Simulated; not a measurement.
# ZrSnBi3NO9: random occupations of a lattice

Aim: for ZrSnBi3NO9, place the elements on a lattice in several ways and compare the relaxed cells.

Method: DFT PBE, scalar-relativistic, plane waves, PAW.

### 1 The starting structure

The cell holds 15 atoms (Bi3NO9SnZr): a = 4.785 Å, b = 5.860 Å, c = 5.860 Å, α = 80.41°, β = 65.91°, γ = 65.91°.

The sites of an ideal fluorite lattice, at a guessed lattice constant, take 1 Zr, 3 Bi, 1 Sn; 9 O, 1 N (sublattices apart by semicolons), with a shake of 0.02 Å. Warren-Cowley parameters of the first shell (negative: unlike neighbours preferred): Bi-Sn -0.25, Bi-Zr -0.25, Sn-Zr -0.25. In a cell this small the draw can fall short of the order aimed at.

Coordinates:

```xyz
15
Lattice="-4.7850 0.0000 0.0000 -2.3925 4.7850 2.3925 -2.3925 2.3925 -4.7850" Properties=species:S:1:pos:R:3 pbc="T T T"
N    -5.9673    5.9631   -1.2068
O    -5.9718    3.5884   -3.5914
O    -3.6174    3.5944   -1.1723
O    -5.9878    3.5852    1.2048
O    -1.1865    1.1856   -1.1942
O    -8.3201    6.0052   -1.2178
O    -3.6056    1.2273   -1.2215
O    -3.5918    3.5912   -3.6298
O    -5.9839    3.6006   -1.1714
O    -3.6067    3.6135    1.1975
Zr   -7.1322    4.7888   -2.3840
Sn   -4.7455    2.3906   -2.3815
Bi   -9.5673    7.1745   -2.3924
Bi   -2.3881    2.4255    0.0011
Bi   -4.7648    4.8210   -0.0523
```

### 2 Relaxation without symmetry, coarse mesh

A cheap relaxation: coarse mesh, no symmetry, loose thresholds.

The input, input.yaml:

```yaml
crystal:
  lattice:
    - [-4.78496356, 0.0, 0.0]
    - [-2.39248178, 4.78496356, 2.39248178]
    - [-2.39248178, 2.39248178, -4.78496356]
  atoms:
    - { symbol: "N", position: [0.4489265233, 0.8960843621, 0.7002494213] }
    - { symbol: O, position: [0.647960921, 0.299719486, 0.9004108705] }
    - { symbol: O, position: [0.2562832335, 0.5029508118, 0.4964784001] }
    - { symbol: O, position: [0.8521622351, 0.7001338468, 0.0982792863] }
    - { symbol: O, position: [0.0493777568, 0.0983950942, 0.2987617939] }
    - { symbol: O, position: [0.9348980359, 0.9022029685, 0.7056034176] }
    - { symbol: O, position: [0.5485861688, 0.1030767278, 0.306814654] }
    - { symbol: O, position: [0.1486156017, 0.2969751512, 0.9070705249] }
    - { symbol: O, position: [0.7501093895, 0.5040689967, 0.4968364017] }
    - { symbol: O, position: [0.3507145733, 0.7042432983, 0.1018535358] }
    - { symbol: Zr, position: [0.7904200931, 0.6013552886, 0.7989030241] }
    - { symbol: Sn, position: [0.5924367838, 0.2006095078, 0.5980018869] }
    - { symbol: Bi, position: [0.9998269425, 0.9995108837, 0.9997329924] }
    - { symbol: Bi, position: [0.1949793148, 0.4056130325, 0.2025825129] }
    - { symbol: Bi, position: [0.3890975037, 0.8016460529, 0.4117501587] }
  symmetry: { detect: false }
basis:
  ecutwfc: 420
kpoints:
  mp_grid: { grid: [3, 3, 3], shift: [0.0, 0.0, 0.0] }
hamiltonian:
  xc: pbe
scf:
  occupations: { method: gaussian, width: 0.1 }
  lower_state_search: "off"
output:
  forces: true
  stress: true
  eigenvalues: true
relax:
  adjacent_minimum: "off"
  f_tol: 0.04
  max_steps: 50
  cell: { stress_tol: 0.3 }
```

Launch:

```console
$ dft run input.yaml --threads 4 --pin off --max-ram 9216MiB --backend cpu --events-out ev --progress --plain --runs-dir out
```

What it wrote, cut to the lines that bear on the results:

```text
Warning: RAYON_NUM_THREADS=4 ignored (pool sized by the plan → 4); use --threads N
[...]
Pseudopotentials: kind: paw
Pseudopotential: N, paw, valence charge 5, recommended cutoff 420 eV (normal), N.paw
Pseudopotential: O, paw, valence charge 6, recommended cutoff 420 eV (normal), O.paw
Pseudopotential: Zr, paw, valence charge 12, recommended cutoff 420 eV (normal), Zr.paw
Pseudopotential: Sn, paw, valence charge 14, recommended cutoff 420 eV (normal), Sn.paw
Pseudopotential: Bi, paw, valence charge 15, recommended cutoff 420 eV (normal), Bi.paw
Functional definition: PBE
[...]
Crystal: 15 atoms, lattice volume = 136.945 Å³
[...]
relax step  17: F+E_penalty+E_count = -52884.48817074 eV  Δ(F+E_penalty+E_count) = -1.275e0 eV  max|allowed force component| = 4.631e-2 eV/Å  Δτ_max = 0.0000 Å  P = +7.868 GPa  Ω = 188.210 Å³  stress off target by 9.01e0 GPa  SCF on the basis re-selected at this cell (its energy is not [...]
relax step  18: F+E_penalty+E_count = -52884.61709460 eV  Δ(F+E_penalty+E_count) = -1.289e-1 eV  max|allowed force component| = 4.502e-1 eV/Å  Δτ_max = 0.0787 Å  P = -1.507 GPa  Ω = 200.041 Å³  energy of the carried Pulay correction = -6.452e-2 eV  (11 SCF iters, dr2 threshold 1.50e-6 eV, accepted)
relax step  19: F+E_penalty+E_count = -52884.69932008 eV  Δ(F+E_penalty+E_count) = -8.223e-2 eV  max|allowed force component| = 3.591e-1 eV/Å  Δτ_max = 0.0938 Å  P = -0.379 GPa  Ω = 199.053 Å³  energy of the carried Pulay correction = -5.813e-2 eV  (9 SCF iters, dr2 threshold 1.50e-6 eV, accepted)
```

### 3 The log goes on: elements placed on the fluorite lattice at random

Output, continued:

```text
relax step  20: F+E_penalty+E_count = -52884.73905731 eV  Δ(F+E_penalty+E_count) = -3.974e-2 eV  max|allowed force component| = 2.575e-1 eV/Å  Δτ_max = 0.0573 Å  P = +0.722 GPa  Ω = 198.299 Å³  energy of the carried Pulay correction = -5.345e-2 eV  (9 SCF iters, dr2 threshold 1.50e-6 eV, accepted)
relax step  21: F+E_penalty+E_count = -52884.76922884 eV  Δ(F+E_penalty+E_count) = -3.017e-2 eV  max|allowed force component| = 5.194e-1 eV/Å  Δτ_max = 0.0624 Å  P = +0.727 GPa  Ω = 199.215 Å³  energy of the carried Pulay correction = -5.943e-2 eV  (9 SCF iters, dr2 threshold 1.50e-6 eV, accepted)
relax step  22: F+E_penalty+E_count = -52884.70348684 eV  Δ(F+E_penalty+E_count) = +6.574e-2 eV  max|allowed force component| = 7.721e-1 eV/Å  Δτ_max = 0.1748 Å  P = +0.173 GPa  Ω = 201.306 Å³  energy of the carried Pulay correction = -7.361e-2 eV  (9 SCF iters, dr2 threshold 1.50e-6 eV, rejected (line search))
relax step  23: F+E_penalty+E_count = -52884.81189888 eV  Δ(F+E_penalty+E_count) = -4.267e-2 eV  max|allowed force component| = 2.184e-1 eV/Å  Δτ_max = 0.0874 Å  P = +0.242 GPa  Ω = 200.845 Å³  energy of the carried Pulay correction = -7.044e-2 eV  (13 SCF iters, accepted)
relax step  24: F+E_penalty+E_count = -52884.82788422 eV  Δ(F+E_penalty+E_count) = -1.599e-2 eV  max|allowed force component| = 1.632e-1 eV/Å  Δτ_max = 0.0976 Å  P = -0.026 GPa  Ω = 202.568 Å³  energy of the carried Pulay correction = -8.274e-2 eV  (9 SCF iters, dr2 threshold 1.50e-6 eV, accepted)
relax step  25: F+E_penalty+E_count = -52884.83046734 eV  Δ(F+E_penalty+E_count) = -2.583e-3 eV  max|allowed force component| = 1.712e-1 eV/Å  Δτ_max = 0.0497 Å  P = +0.085 GPa  Ω = 202.021 Å³  energy of the carried Pulay correction = -7.875e-2 eV  (8 SCF iters, dr2 threshold 1.50e-6 eV, rejected (line search))
relax step  26: F+E_penalty+E_count = -52884.83769711 eV  Δ(F+E_penalty+E_count) = -9.813e-3 eV  max|allowed force component| = 1.056e-1 eV/Å  Δτ_max = 0.0242 Å  P = -0.064 GPa  Ω = 202.382 Å³  energy of the carried Pulay correction = -8.138e-2 eV  (11 SCF iters, accepted)
relax step  27: F+E_penalty+E_count = -52884.83905226 eV  Δ(F+E_penalty+E_count) = -1.355e-3 eV  max|allowed force component| = 6.151e-2 eV/Å  Δτ_max = 0.0327 Å  P = +0.068 GPa  Ω = 202.362 Å³  energy of the carried Pulay correction = -8.125e-2 eV  (8 SCF iters, dr2 threshold 6.97e-7 eV, accepted)
relax step  28: F+E_penalty+E_count = -52884.83479380 eV  Δ(F+E_penalty+E_count) = +4.258e-3 eV  max|allowed force component| = 1.260e-1 eV/Å  Δτ_max = 0.0340 Å  P = +0.009 GPa  Ω = 202.437 Å³  energy of the carried Pulay correction = -8.183e-2 eV  (9 SCF iters, dr2 threshold 2.36e-7 eV, rejected (line search))
relax step  29: F+E_penalty+E_count = -52884.84020934 eV  Δ(F+E_penalty+E_count) = -1.157e-3 eV  max|allowed force component| = 3.455e-2 eV/Å  Δτ_max = 0.0140 Å  P = +0.028 GPa  Ω = 202.414 Å³  energy of the carried Pulay correction = -8.164e-2 eV  (11 SCF iters, accepted)
relax step  30: F+E_penalty+E_count = -52884.94957824 eV  Δ(F+E_penalty+E_count) = -1.094e-1 eV  max|allowed force component| = 3.128e-2 eV/Å  Δτ_max = 0.0000 Å  P = +0.262 GPa  Ω = 202.414 Å³  stress off target by 6.22e-1 GPa  SCF on the basis re-selected at this cell (its energy is not comparable with the rows above)  (8 SCF iters)
relax step  31: F+E_penalty+E_count = -52884.94604143 eV  Δ(F+E_penalty+E_count) = +3.537e-3 eV  max|allowed force component| = 9.393e-2 eV/Å  Δτ_max = 0.0423 Å  P = -0.041 GPa  Ω = 203.834 Å³  energy of the carried Pulay correction = -6.048e-3 eV  (8 SCF iters, dr2 threshold 9.69e-7 eV, accepted)
relax step  32: F+E_penalty+E_count = -52884.94979430 eV  Δ(F+E_penalty+E_count) = -3.753e-3 eV  max|allowed force component| = 4.988e-2 eV/Å  Δτ_max = 0.0210 Å  P = +0.046 GPa  Ω = 203.571 Å³  energy of the carried Pulay correction = -4.951e-3 eV  (7 SCF iters, dr2 threshold 5.51e-7 eV, accepted)
relax step  33: F+E_penalty+E_count = -52884.94988827 eV  Δ(F+E_penalty+E_count) = -9.397e-5 eV  max|allowed force component| = 4.019e-2 eV/Å  Δτ_max = 0.0157 Å  P = +0.079 GPa  Ω = 203.585 Å³  energy of the carried Pulay correction = -5.037e-3 eV  (8 SCF iters, dr2 threshold 1.56e-7 eV, accepted)
relax step  34: F+E_penalty+E_count = -52884.94993565 eV  Δ(F+E_penalty+E_count) = -4.738e-5 eV  max|allowed force component| = 2.121e-2 eV/Å  Δτ_max = 0.0077 Å  P = +0.003 GPa  Ω = 203.701 Å³  energy of the carried Pulay correction = -5.498e-3 eV  (8 SCF iters, dr2 threshold 1.01e-7 eV, accepted)
iter 1 solved again at ethr=3.88e-8 eV; its pass at ethr=3.10e-3 eV (dr2=5.04e-5 eV) is discarded
SCF iter   1: F=—  HF=-52884.955556 eV  |F-HF|=—  |Δ(HF+E_count)|=         —  Δρ=1.38e-4  dr2=2.70e-6  ethr=3.88e-8  ⟨swp⟩=4.0  Hψ=8245  notcnv=0
preconditioner: auto → Resta (q_TF=auto, 2.532 Å⁻¹)  ε∞=3.9  [insulator: Δε(μ)=0.725 eV  Ē_g=17.317 eV  σ=0.100 eV  W_gap=1.00  n_scr=52 (ndim 8)  ℏωp=29.4 eV  f_vac=0.037  D(μ)=0.00/eV (n_scr^D=0)  ε∞_Penn≈3.9]
SCF iter   2: F=—  HF=-52884.955778 eV  |F-HF|=—  |Δ(HF+E_count)|=   2.21e-4  Δρ=6.98e-5  dr2=7.67e-7  ethr=2.07e-9  ⟨swp⟩=2.0  Hψ=1619  notcnv=0
SCF iter   3: F=—  HF=-52884.955861 eV  |F-HF|=—  |Δ(HF+E_count)|=   8.29e-5  Δρ=1.86e-5  dr2=3.27e-7  ethr=5.90e-10  ⟨swp⟩=2.0  Hψ=1694  notcnv=0
SCF iter   4: F=—  HF=-52884.955863 eV  |F-HF|=—  |Δ(HF+E_count)|=   2.68e-6  Δρ=5.50e-6  dr2=7.33e-8  ethr=2.51e-10  ⟨swp⟩=2.2  Hψ=1606  notcnv=0
SCF iter   5: F=-52884.955863 eV  HF=-52884.955863 eV  |F-HF|=4.50e-9  |Δ(HF+E_count)|=   4.93e-9  Δρ=1.25e-6  dr2=1.62e-9  ethr=4.15e-12  ⟨swp⟩=4.6  Hψ=4771  notcnv=0
SCF 35 converged in 5 iterations: F = -52884.955863 eV  dr2 = 1.62e-9
relax step  35: F+E_penalty+E_count = -52884.95586346 eV  Δ(F+E_penalty+E_count) = -5.928e-3 eV  max|allowed force component| = 2.106e-2 eV/Å  Δτ_max = 0.0000 Å  P = +0.014 GPa  Ω = 203.701 Å³  stress off target by 1.35e-1 GPa  SCF on the basis re-selected at this cell (its energy is not comparable with the rows above)  (5 SCF iters)
basis re-selected at this cell: Δ(F+E_penalty+E_count) = -5.928e-3 eV, ΔP = +0.010 GPa vs the last step (what re-selecting the basis moved, of the pressure what is left beyond the Pulay correction that the steps carried, after the strain that the cell walked since its last selection, with what the two solves' SCF thresholds leave and, on support functions, any second-order correction that the steps lacked; it is no measure of the basis error at this ecutwfc). This SCF's stress stands 1.35e-1 GPa from its target on what of the cell is left free (relax.cell.stress_tol is 3.00e-1 GPa) and its largest allowed force component is 2.11e-2 eV/Å (relax.f_tol is 4.00e-2 eV/Å): within both
SCF converged after 5 iterations
Free energy (F): -52884.955863 eV
Harris-Foulkes:  -52884.955863 eV  (|F-HF|=4.50e-9)
Internal energy: -52884.955863 eV  (E = F + TS)
E sigma→0 (E₀):  -52884.955863 eV
Entropy (-TS):   -0.000000 eV (-0.000 meV/atom)
Fermi energy:    9.848314 eV
--- Per-component energies (eV) ---
  E_band       = -401.214043
  E_kinetic    = 3122.984410
  E_local      = -8821.324688  (includes V_loc(G=0)·N_el)
  E_nonlocal   = 2228.619706
  E_hartree    = 3183.012576
  E_xc         = -1712.402281
  E_vxc        = -1632.277599  (∫ρ·V_xc dr)
  E_paw        = -40650.128783  (= ΣΔE_a)
  E_vpaw       = -1665.261663  (= ΣTr[D̂ρ^β])
  E_aug_tail   = 0.020270  (compensation charges beyond the density's cutoff)
  E_ewald      = -10235.737073
  E_smearing   = -0.000000  (= −TS)
  E_closure    = -0.000000  (closes the sum)
  Σ components = -52884.955863   (vs F -52884.955863, Δ=0.00e0)
--- Forces (eV/Å), atoms counted from 1 ---
  atom   1  N      0.01969467     0.00625064     0.00293693
  atom   2  O      0.00496357    -0.01551359     0.01288877
  atom   3  O      0.00116156     0.01109167     0.00826560
  atom   4  O     -0.00231664    -0.00082040    -0.00441784
  atom   5  O      0.01548879     0.00030970    -0.01948651
  atom   6  O     -0.00762572    -0.00370582    -0.00030547
  atom   7  O     -0.00109089    -0.01001417    -0.00332686
  atom   8  O      0.00254936     0.00285337     0.00382470
  atom   9  O     -0.00508722    -0.01349804     0.00017575
  atom  10  O      0.00404280     0.00233906    -0.00101043
  atom  11  Zr     0.00300487    -0.00226092    -0.01161181
  atom  12  Sn    -0.01155271     0.00545769     0.00232922
  atom  13  Bi    -0.00815679     0.02106099    -0.00232404
  atom  14  Bi    -0.00514342    -0.01420888     0.00200893
  atom  15  Bi    -0.00992589     0.01066075     0.01005449
  max |Σ_I F_I| component: 6.34e-6 eV/Å
--- Stress (GPa, compression-positive) ---
       -0.061723       0.015220      -0.043726
        0.015221       0.115445      -0.046650
       -0.043726      -0.046651      -0.012882
  P = ⅓ Tr σ = 0.0136 GPa (0.136 kbar)
--- Band table (eV; the first three rows and the last of 14) ---
  k-point 0: bands = ["-38.5840", "-16.7850", "-16.6805", "-16.6537", "-12.9794", "-12.9371", "-12.8869", "-12.8184", "-12.7124", "-12.6906", "-12.6569", "-12.6213", "-12.5983", "-12.5794", "-12.1421", "-12.1039", "-12.0568", "-12.0470", "-12.0032", "-11.0895", "-10.9172", "-10.7177", "-10.6730", "-10.6046", "-9.1451", "-7.5238", "-7.4564", "-7.3979", "-7.1590", "-6.8801", "-6.8336", "-6.5855", "-6.3838", "-3.5293", "-0.4061", "0.0965", "1.1563", "3.7025", "4.5899", "4.9356", "5.0331", "5.1460", "5.4489", "5.7907", "6.0341", "6.2917", "6.6223", "6.9895", "7.0946", "7.1559", "7.2240", "7.3776", "7.5051", "7.6064", "7.8262", "8.1238", "8.1906", "8.2351", "8.3474", "8.4881", "8.6430", "8.7701", "8.9243", "8.9480", "9.0105", "10.2056", "11.3679", "13.1877", "13.7688", "14.1613", "14.6329", "14.8496", "14.9559", "15.4844", "15.7867", "16.0209", "16.4088", "16.8280", "17.2423", "17.4651"]
  k-point 1: bands = ["-38.5840", "-16.7853", "-16.6805", "-16.6539", "-12.9905", "-12.9646", "-12.8830", "-12.7916", "-12.7096", "-12.6865", "-12.6574", "-12.6199", "-12.5995", "-12.5770", "-12.1443", "-12.1042", "-12.0572", "-12.0471", "-12.0029", "-11.0780", "-10.9139", "-10.7168", "-10.6730", "-10.6048", "-8.9727", "-8.0570", "-7.4237", "-7.2988", "-7.1393", "-6.9690", "-6.6663", "-6.5218", "-6.3653", "-3.5018", "-0.3381", "0.1428", "1.4390", "3.4153", "4.2682", "4.7743", "5.0286", "5.2226", "5.4762", "5.8797", "6.1341", "6.3164", "6.5294", "6.7763", "6.8595", "7.0757", "7.2519", "7.3471", "7.5462", "7.6917", "7.8696", "8.0683", "8.1529", "8.2473", "8.3797", "8.5218", "8.6976", "8.8588", "8.9163", "9.0377", "9.3593", "10.5504", "11.1804", "13.0489", "13.9021", "14.0072", "14.4400", "14.8603", "15.2680", "15.4891", "15.6903", "15.9058", "16.2858", "16.5548", "16.7370", "17.4964"]
  k-point 2: bands = ["-38.5840", "-16.7844", "-16.6817", "-16.6532", "-12.9827", "-12.9378", "-12.8885", "-12.8185", "-12.7133", "-12.6901", "-12.6573", "-12.6216", "-12.5981", "-12.5794", "-12.1342", "-12.0963", "-12.0536", "-12.0479", "-12.0022", "-11.0909", "-10.9178", "-10.7187", "-10.6728", "-10.6048", "-8.9649", "-8.0710", "-7.5229", "-7.3060", "-7.1109", "-7.0150", "-6.7026", "-6.4187", "-6.2715", "-3.4797", "-0.3349", "0.3423", "1.0281", "3.8267", "4.5571", "4.7031", "4.8461", "5.0331", "5.4000", "5.7412", "5.9695", "6.2385", "6.3595", "6.5463", "6.7875", "6.9445", "7.2386", "7.4199", "7.6920", "7.7999", "8.0082", "8.1043", "8.2550", "8.3796", "8.5313", "8.5979", "8.7280", "8.8551", "8.9609", "9.0890", "9.3504", "10.4420", "11.5185", "13.2493", "13.7954", "14.1793", "14.4271", "14.5889", "15.0071", "15.4254", "15.6724", "15.8484", "16.3801", "16.5550", "17.2550", "17.4573"]
  k-point 13: bands = ["-38.5840", "-16.7850", "-16.6817", "-16.6541", "-12.9920", "-12.9542", "-12.8809", "-12.8095", "-12.7118", "-12.6863", "-12.6572", "-12.6205", "-12.5997", "-12.5764", "-12.1411", "-12.0981", "-12.0547", "-12.0479", "-12.0008", "-11.0817", "-10.9304", "-10.7167", "-10.6711", "-10.6045", "-8.4750", "-8.1743", "-7.7323", "-7.4216", "-7.3201", "-6.9698", "-6.6582", "-6.4761", "-6.3107", "-3.6167", "0.3735", "0.4912", "0.9762", "3.1542", "4.4579", "4.7907", "4.9597", "5.1413", "5.4624", "5.5994", "6.0666", "6.2001", "6.3639", "6.6365", "6.8122", "7.1118", "7.2794", "7.4227", "7.5746", "7.7399", "7.7794", "7.9951", "8.3103", "8.4003", "8.4688", "8.6069", "8.7148", "8.7600", "8.9013", "9.0443", "9.3339", "11.0779", "11.2726", "13.3746", "13.7125", "14.0100", "14.4116", "14.6959", "14.8521", "15.5311", "15.6716", "15.8874", "16.1599", "16.6222", "16.9819", "17.5906"]
--- Relaxed structure (32 steps of the walk, 29 accepted, 3 SCFs on fresh bases) ---
  F+E_penalty+E_count = -52884.95586346 eV   max|allowed force component| = 2.106e-2 eV/Å   (the final SCF, on the basis selected at the relaxed cell)
  cell:  # Å, volume = 203.7013 Å³
    - [-5.287556733810717, 0.07467892049569101, 0.18272862492322403]
    - [-2.8098215998626612, 5.551896238508186, 2.78524553726824]
    - [-2.49838920222998, 2.899367195762348, -5.505896829920309]
  atoms:
    - { symbol: N, position: [0.41449364367517133, 0.9161707522992367, 0.72390005067772] }
    - { symbol: O, position: [0.6725756147412216, 0.25635375497858764, 0.8365661860037931] }
    - { symbol: O, position: [0.24818360462304567, 0.4077182479224728, 0.5761932147165678] }
    - { symbol: O, position: [0.9315559943252361, 0.7160389833391545, -0.0032410572874531085] }
    - { symbol: O, position: [0.03276727071863686, 0.15716915080817778, 0.38560693558904] }
    - { symbol: O, position: [0.9612544410636283, 0.8306715526924052, 0.6051791581016941] }
    - { symbol: O, position: [0.628100972790171, 0.06155352572284088, 0.28514592986660064] }
    - { symbol: O, position: [-0.02234976088112739, 0.33279020680923355, 1.0099610531311451] }
    - { symbol: O, position: [0.734873210433518, 0.5679164685962126, 0.47159515226823445] }
    - { symbol: O, position: [0.33970670058666924, 0.7604672189844127, 0.14500667615733281] }
    - { symbol: Zr, position: [0.84617242262903, 0.5764191692342726, 0.7774936370606231] }
    - { symbol: Sn, position: [0.6295388860106937, 0.14808843254632956, 0.5868432008760383] }
    - { symbol: Bi, position: [0.9988120974837253, 1.0094641237428301, 0.9889547692751728] }
    - { symbol: Bi, position: [0.16662126557981916, 0.428524609614524, 0.2124369302137598] }
    - { symbol: Bi, position: [0.37208871302056673, 0.8472393116093082, 0.4216870444497307] }
```

Wall time 2.1 min (4 threads of Intel Xeon 6975P-C (Granite Rapids), shared host); peak memory 0.86 GiB.

The steps of the relaxation, one in 2:

| step | energy from step 1 (eV/cell) | largest force component (eV/Å) | pressure (GPa) | volume (Å³) |
| --- | --- | --- | --- | --- |
| 1 | 0.0000 | 2.6125 | 112.99 | 136.94 |
| 3 | -13.3031 | 0.5540 | 11.66 | 175.47 |
| 5 | -13.9804 | 1.0277 | 2.88 | 184.95 |
| 7 | -14.1733 | 0.5131 | 0.23 | 187.70 |
| 9 | -14.4190 | 0.4908 | -0.60 | 188.48 |
| 11 | -14.4988 | 0.2160 | -0.46 | 188.57 |
| 13 | -14.5268 | 0.0811 | -0.04 | 188.21 |
| 15 | -14.5291 | 0.0469 | -0.04 | 188.25 |
| 17 | -15.8055 | 0.0463 | 7.87 | 188.21 |
| 19 | -16.0166 | 0.3591 | -0.38 | 199.05 |
| 21 | -16.0865 | 0.5194 | 0.73 | 199.22 |
| 23 | -16.1292 | 0.2184 | 0.24 | 200.84 |
| 25x | -16.1478 | 0.1712 | 0.09 | 202.02 |
| 27 | -16.1563 | 0.0615 | 0.07 | 202.36 |
| 29 | -16.1575 | 0.0345 | 0.03 | 202.41 |
| 31 | -16.2633 | 0.0939 | -0.04 | 203.83 |
| 33 | -16.2672 | 0.0402 | 0.08 | 203.59 |
| 35 | -16.2732 | 0.0211 | 0.01 | 203.70 |

Step 1 is the start. Steps 17, 30, 35 repeat the geometry before on a plane-wave basis chosen anew for that cell, so the energy can jump there without any move; the table keeps such jumps. 3 steps were tried and not accepted (22, 25, 28; marked x where the table lists them).

| input's cell | before | after | change |
| --- | --- | --- | --- |
| a (Å) | 4.785 | 5.291 | +10.6 % |
| b (Å) | 5.860 | 6.817 | +16.3 % |
| c (Å) | 5.860 | 6.705 | +14.4 % |
| α (°) | 80.41 | 80.20 | -0.21° |
| β (°) | 65.91 | 69.51 | +3.60° |
| γ (°) | 65.91 | 64.06 | -1.85° |
| volume (Å³/atom) | 9.13 | 13.58 | +48.7 % |

The atom that moved most is O8, by 0.88 Å, apart from the change of the cell.

(Part 1 of 2 ends here.)
